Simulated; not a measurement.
# C5H9N2+: geometry at several levels

Wanted for C5H9N2+: geometry at several levels. Charge +1.

Computed with an electronic-structure code (the levels named in each step, unless a step's input says otherwise).

**1. The structure to begin with**

Bond lengths (14 of 16 bonds, heavy atoms first): C1–C2 1.526 Å, C2–N3 1.448 Å, N3–C4 1.363 Å, C4–C5 1.362 Å, C5–N6 1.361 Å, N3–C7 1.326 Å, N6–C7 1.332 Å, C1–H8 1.086 Å, C1–H9 1.087 Å, C1–H10 1.087 Å, C2–H11 1.092 Å, C2–H12 1.091 Å, C4–H13 1.071 Å, C5–H14 1.071 Å. Angles (14 of 27 angles, heavy atoms first): C1–C2–N3 110.6°, C2–N3–C4 125.4°, C2–N3–C7 126.3°, C4–N3–C7 108.2°, N3–C4–C5 107.5°, C4–C5–N6 106.6°, C5–N6–C7 108.8°, N3–C7–N6 108.8°, C1–C2–H11 110.3°, C1–C2–H12 110.3°, N3–C2–H11 108.7°, N3–C2–H12 108.1°, C2–C1–H8 109.3°, C2–C1–H9 110.9°.

As a file:

```xyz
16

C    -2.4742    0.1779    0.6206
C    -1.6398   -0.1303   -0.6190
N    -0.2264   -0.0677   -0.3094
C     0.5496    1.0498   -0.3851
C     1.7952    0.7152    0.0527
N     1.7482   -0.6022    0.3897
C     0.5171   -1.0580    0.1656
H    -3.5278    0.1314    0.3634
H    -2.2825   -0.5467    1.4077
H    -2.2574    1.1737    0.9986
H    -1.8722   -1.1293   -0.9923
H    -1.8477    0.5975   -1.4052
H     0.1746    1.9874   -0.7421
H     2.6813    1.3106    0.1410
H     2.5243   -1.1456    0.7447
H     0.1805   -2.0625    0.3381
```

**2. A rough first relaxation, PBE-D4/def2-SVP**

This run stands in another session on the same molecule. It ended at:

```xyz
16

C    -2.5258    0.2825    0.5915
C    -1.6615   -0.2005   -0.5679
N    -0.2145   -0.1027   -0.2758
C     0.5262    1.0688   -0.2618
C     1.8103    0.7369    0.1048
N     1.8132   -0.6286    0.3090
C     0.5834   -1.1247    0.0770
H    -3.5924    0.1859    0.3100
H    -2.3571   -0.3210    1.5054
H    -2.3367    1.3479    0.8309
H    -1.8648   -1.2602   -0.8177
H    -1.8400    0.3907   -1.4884
H     0.0877    2.0390   -0.5174
H     2.7051    1.3556    0.2280
H     2.6244   -1.1920    0.5842
H     0.2853   -2.1764    0.1567
```

**3. Relaxation, HF/STO-3G**

Contents of input.yaml:

```yaml
crystal:
  periodic: [false, false, false]
  atoms:
    - { symbol: C, position_ang: [-2.52584674, 0.28249997, 0.59152635] }
    - { symbol: C, position_ang: [-1.6615094, -0.20047012, -0.56790735] }
    - { symbol: "N", position_ang: [-0.21445269, -0.10269107, -0.27579408] }
    - { symbol: C, position_ang: [0.52621471, 1.06883243, -0.26179038] }
    - { symbol: C, position_ang: [1.81032902, 0.73686975, 0.10475353] }
    - { symbol: "N", position_ang: [1.81317093, -0.62860105, 0.30901965] }
    - { symbol: C, position_ang: [0.58341904, -1.12474553, 0.07701783] }
    - { symbol: H, position_ang: [-3.59242819, 0.18590407, 0.31004661] }
    - { symbol: H, position_ang: [-2.35711169, -0.32104321, 1.50543658] }
    - { symbol: H, position_ang: [-2.33670155, 1.34792828, 0.83087188] }
    - { symbol: H, position_ang: [-1.86476519, -1.26019209, -0.817672] }
    - { symbol: H, position_ang: [-1.83996951, 0.39067601, -1.48835541] }
    - { symbol: H, position_ang: [0.08766658, 2.03902347, -0.51735681] }
    - { symbol: H, position_ang: [2.70506012, 1.35559738, 0.22802158] }
    - { symbol: H, position_ang: [2.62443049, -1.19199821, 0.58422389] }
    - { symbol: H, position_ang: [0.28533408, -2.17635009, 0.15667813] }
total_charge: 1
basis:
  gaussian: { orbitals: STO-3G }
hamiltonian:
  xc: hf
relax:
  f_tol: 0.004
  max_steps: 150
```

Run with:

```sh
$ dft run input.yaml --threads 4 --pin off --max-ram 10240MiB --backend cpu --events-out ev --progress --plain --runs-dir out
```

Log, shortened:

```text
Warning: RAYON_NUM_THREADS=4 ignored (pool sized by the plan → 4); use --threads N
[...]
Functional definition: HF
[...]
687 factors; integrals over basis functions are off by at most 1.7e-5 eV
[...]
mean field -8152.82939266 eV, -299.6109539940 hartree, gradient 3.4e-5 eV, S^2 0.000000; 0 other end points of the search recorded, 0 dependent functions left out
[...]
reference -8152.82939266 eV, -299.6109539940 hartree; 26, 26 occupied and 18, 18 virtual orbitals, 687 factors
relax step   1: F+E_penalty+E_count = -8152.82939266 eV  Δ(F+E_penalty+E_count) = +0.000e0 eV  max|allowed force component| = 2.006e0 eV/Å  Δτ_max = 0.0000 Å  (32 SCF iters, accepted)
[...]
relax step   3: F+E_penalty+E_count = -8152.95634946 eV  Δ(F+E_penalty+E_count) = -5.951e-3 eV  max|allowed force component| = 1.265e-1 eV/Å  Δτ_max = 0.0086 Å  (28 SCF iters, accepted)
[...]
relax step   5: F+E_penalty+E_count = -8152.95696190 eV  Δ(F+E_penalty+E_count) = -4.359e-4 eV  max|allowed force component| = 3.226e-2 eV/Å  Δτ_max = 0.0121 Å  (27 SCF iters, accepted)
[...]
relax step   7: F+E_penalty+E_count = -8152.95701207 eV  Δ(F+E_penalty+E_count) = -1.125e-5 eV  max|allowed force component| = 2.399e-3 eV/Å  Δτ_max = 0.0033 Å  (29 SCF iters, accepted)
[...]
relax step   9: F+E_penalty+E_count = -8152.95702565 eV  Δ(F+E_penalty+E_count) = -4.843e-6 eV  max|allowed force component| = 3.232e-3 eV/Å  Δτ_max = 0.0046 Å  (29 SCF iters, accepted)
[...]
Total energy: -8152.95702883 eV, -299.6156445368 hartree
Atom 0 at    -2.545173     0.271969     0.602116 Å, force     0.000643     0.000252     0.001665 eV/Å
Atom 1 at    -1.680897    -0.197716    -0.585741 Å, force    -0.001269    -0.000652    -0.001223 eV/Å
Atom 2 at    -0.212581    -0.103835    -0.270129 Å, force     0.000027     0.000027    -0.001733 eV/Å
Atom 3 at     0.555950     1.078842    -0.271322 Å, force    -0.000159    -0.000253     0.000567 eV/Å
Atom 4 at     1.809340     0.753026     0.088801 Å, force    -0.000555     0.000636    -0.000054 eV/Å
Atom 5 at     1.817741    -0.631705     0.316691 Å, force     0.000786    -0.000756     0.001515 eV/Å
Atom 6 at     0.581672    -1.123662     0.093449 Å, force     0.001013    -0.000303     0.000914 eV/Å
Atom 7 at    -3.590649     0.187670     0.319464 Å, force     0.000331    -0.000115    -0.000152 eV/Å
Atom 8 at    -2.367078    -0.347156     1.476454 Å, force    -0.000198     0.000472    -0.000504 eV/Å
Atom 9 at    -2.331870     1.308091     0.847548 Å, force    -0.000079    -0.000858    -0.000363 eV/Å
Atom 10 at    -1.880337    -1.240959    -0.838256 Å, force     0.000127     0.000688     0.000383 eV/Å
Atom 11 at    -1.849413     0.419204    -1.471632 Å, force    -0.000035    -0.000254     0.000332 eV/Å
Atom 12 at     0.120196     2.033276    -0.537301 Å, force     0.000821     0.000234     0.000006 eV/Å
Atom 13 at     2.701329     1.356359     0.207124 Å, force    -0.000132     0.000043    -0.000165 eV/Å
Atom 14 at     2.631315    -1.193178     0.603270 Å, force    -0.000509     0.000484    -0.000824 eV/Å
Atom 15 at     0.283296    -2.168986     0.188185 Å, force    -0.000813     0.000355    -0.000366 eV/Å
Dipole moment:     0.534708    -0.364355     0.014150 e Å
```

It took 13 s on 4 threads of Intel Xeon Platinum 8488C (Sapphire Rapids), shared host; peak memory 0.11 GiB.

The steps of the relaxation:

```csv
step,E - E(step 1) (eV),largest force component (eV/Å)
1,0.0000,2.0059
2,-0.1210,0.5625
3,-0.1270,0.1265
4,-0.1271,0.0630
5,-0.1276,0.0323
6,-0.1276,0.0061
7,-0.1276,0.0024
8,-0.1276,0.0048
9,-0.1276,0.0032
10,-0.1276,0.0017
```

Step 1 is the start.

Before: Bond lengths (14 of 16 bonds, heavy atoms first): C1–C2 1.525 Å, C2–N3 1.479 Å, N3–C4 1.386 Å, C4–C5 1.376 Å, C5–N6 1.381 Å, N3–C7 1.344 Å, N6–C7 1.346 Å, C1–H8 1.107 Å, C1–H9 1.108 Å, C1–H10 1.108 Å, C2–H11 1.108 Å, C2–H12 1.108 Å, C4–H13 1.095 Å, C5–H14 1.095 Å. Angles (14 of 27 angles, heavy atoms first): C1–C2–N3 112.5°, C2–N3–C4 125.5°, C2–N3–C7 125.6°, C4–N3–C7 108.8°, N3–C4–C5 107.3°, C4–C5–N6 106.3°, C5–N6–C7 109.7°, N3–C7–N6 107.9°, C1–C2–H11 111.7°, C1–C2–H12 111.8°, N3–C2–H11 106.7°, N3–C2–H12 106.6°, C2–C1–H8 109.0°, C2–C1–H9 111.6°.

After: Bond lengths (14 of 16 bonds, heavy atoms first): C1–C2 1.542 Å, C2–N3 1.505 Å, N3–C4 1.410 Å, C4–C5 1.344 Å, C5–N6 1.403 Å, N3–C7 1.343 Å, N6–C7 1.349 Å, C1–H8 1.086 Å, C1–H9 1.086 Å, C1–H10 1.086 Å, C2–H11 1.092 Å, C2–H12 1.093 Å, C4–H13 1.082 Å, C5–H14 1.083 Å. Angles (14 of 27 angles, heavy atoms first): C1–C2–N3 111.5°, C2–N3–C4 125.7°, C2–N3–C7 125.9°, C4–N3–C7 108.3°, N3–C4–C5 107.7°, C4–C5–N6 106.8°, C5–N6–C7 109.1°, N3–C7–N6 108.0°, C1–C2–H11 111.5°, C1–C2–H12 111.5°, N3–C2–H11 106.6°, N3–C2–H12 106.6°, C2–C1–H8 108.4°, C2–C1–H9 110.8°.

**4. Relaxation, HF/6-31G***

Edit input.yaml of step 3 so:

```diff
@@ -21,3 +21,3 @@
 basis:
-  gaussian: { orbitals: STO-3G }
+  gaussian: { orbitals: "6-31G*" }
 hamiltonian:
```

Run with:

```sh
$ dft run input.yaml --threads 4 --pin off --max-ram 10240MiB --backend cpu --events-out ev --progress --plain --runs-dir out
```

Log, shortened:

```text
Warning: RAYON_NUM_THREADS=4 ignored (pool sized by the plan → 4); use --threads N
[...]
Functional definition: HF
[...]
1459 factors; integrals over basis functions are off by at most 4.2e-4 eV
[...]
mean field -8252.32258077 eV, -303.2672612183 hartree, gradient 1.9e-5 eV, S^2 0.000000; 0 other end points of the search recorded, 0 dependent functions left out
[...]
reference -8252.32258077 eV, -303.2672612183 hartree; 26, 26 occupied and 97, 97 virtual orbitals, 1459 factors
relax step   1: F+E_penalty+E_count = -8252.32258077 eV  Δ(F+E_penalty+E_count) = +0.000e0 eV  max|allowed force component| = 1.283e0 eV/Å  Δτ_max = 0.0000 Å  (37 SCF iters, accepted)
[...]
relax step   3: F+E_penalty+E_count = -8252.54258914 eV  Δ(F+E_penalty+E_count) = -1.144e-2 eV  max|allowed force component| = 9.383e-2 eV/Å  Δτ_max = 0.0121 Å  (35 SCF iters, accepted)
[...]
Atom 6 at     0.587431    -1.105152     0.059342 Å, force     0.000862     0.001624    -0.003133 eV/Å
Atom 7 at    -3.559998     0.197762     0.304339 Å, force    -0.000908     0.000510     0.000840 eV/Å
Atom 8 at    -2.347892    -0.265532     1.488073 Å, force     0.000142    -0.000420     0.000198 eV/Å
Atom 9 at    -2.325666     1.346465     0.780865 Å, force     0.000383     0.000354    -0.000187 eV/Å
Atom 10 at    -1.851381    -1.261664    -0.765242 Å, force    -0.000147    -0.000733    -0.000176 eV/Å
Atom 11 at    -1.818007     0.333270    -1.475082 Å, force    -0.000866     0.000453    -0.000949 eV/Å
Atom 12 at     0.085706     2.004506    -0.453314 Å, force    -0.000399     0.000733    -0.000038 eV/Å
Atom 13 at     2.654249     1.337466     0.237621 Å, force     0.000466    -0.000246     0.000115 eV/Å
Atom 14 at     2.589339    -1.181351     0.538079 Å, force     0.000109    -0.000102     0.000638 eV/Å
Atom 15 at     0.306133    -2.134913     0.119077 Å, force    -0.000140    -0.000616     0.000180 eV/Å
Dipole moment:     0.489942    -0.346237     0.003361 e Å
```

Wall time 19 s (4 threads of Intel Xeon Platinum 8488C (Sapphire Rapids), shared host); peak memory 0.3 GiB.

The steps of the relaxation:

| step | E - E(step 1) (eV) | largest force component (eV/Å) |
| --- | --- | --- |
| 1 | 0.0000 | 1.2826 |
| 2 | -0.2086 | 0.5706 |
| 3 | -0.2200 | 0.0938 |
| 4 | -0.2203 | 0.0411 |
| 5 | -0.2204 | 0.0082 |
| 6 | -0.2204 | 0.0117 |
| 7 | -0.2205 | 0.0104 |
| 8 | -0.2206 | 0.0156 |
| 9 | -0.2206 | 0.0077 |
| 10 | -0.2206 | 0.0086 |
| 11 | -0.2206 | 0.0039 |

Step 1 is the start.

Before: Bond lengths (14 of 16 bonds, heavy atoms first): C1–C2 1.525 Å, C2–N3 1.479 Å, N3–C4 1.386 Å, C4–C5 1.376 Å, C5–N6 1.381 Å, N3–C7 1.344 Å, N6–C7 1.346 Å, C1–H8 1.107 Å, C1–H9 1.108 Å, C1–H10 1.108 Å, C2–H11 1.108 Å, C2–H12 1.108 Å, C4–H13 1.095 Å, C5–H14 1.095 Å. Angles (14 of 27 angles, heavy atoms first): C1–C2–N3 112.5°, C2–N3–C4 125.5°, C2–N3–C7 125.6°, C4–N3–C7 108.8°, N3–C4–C5 107.3°, C4–C5–N6 106.3°, C5–N6–C7 109.7°, N3–C7–N6 107.9°, C1–C2–H11 111.7°, C1–C2–H12 111.8°, N3–C2–H11 106.7°, N3–C2–H12 106.6°, C2–C1–H8 109.0°, C2–C1–H9 111.6°.

After: Bond lengths (14 of 16 bonds, heavy atoms first): C1–C2 1.522 Å, C2–N3 1.480 Å, N3–C4 1.382 Å, C4–C5 1.341 Å, C5–N6 1.377 Å, N3–C7 1.310 Å, N6–C7 1.318 Å, C1–H8 1.083 Å, C1–H9 1.083 Å, C1–H10 1.084 Å, C2–H11 1.081 Å, C2–H12 1.080 Å, C4–H13 1.068 Å, C5–H14 1.068 Å. Angles (14 of 27 angles, heavy atoms first): C1–C2–N3 112.0°, C2–N3–C4 125.6°, C2–N3–C7 126.1°, C4–N3–C7 108.3°, N3–C4–C5 107.4°, C4–C5–N6 106.3°, C5–N6–C7 109.0°, N3–C7–N6 109.0°, C1–C2–H11 111.4°, C1–C2–H12 111.9°, N3–C2–H11 106.7°, N3–C2–H12 106.8°, C2–C1–H8 109.0°, C2–C1–H9 111.2°.

[end of part 1 of 2]
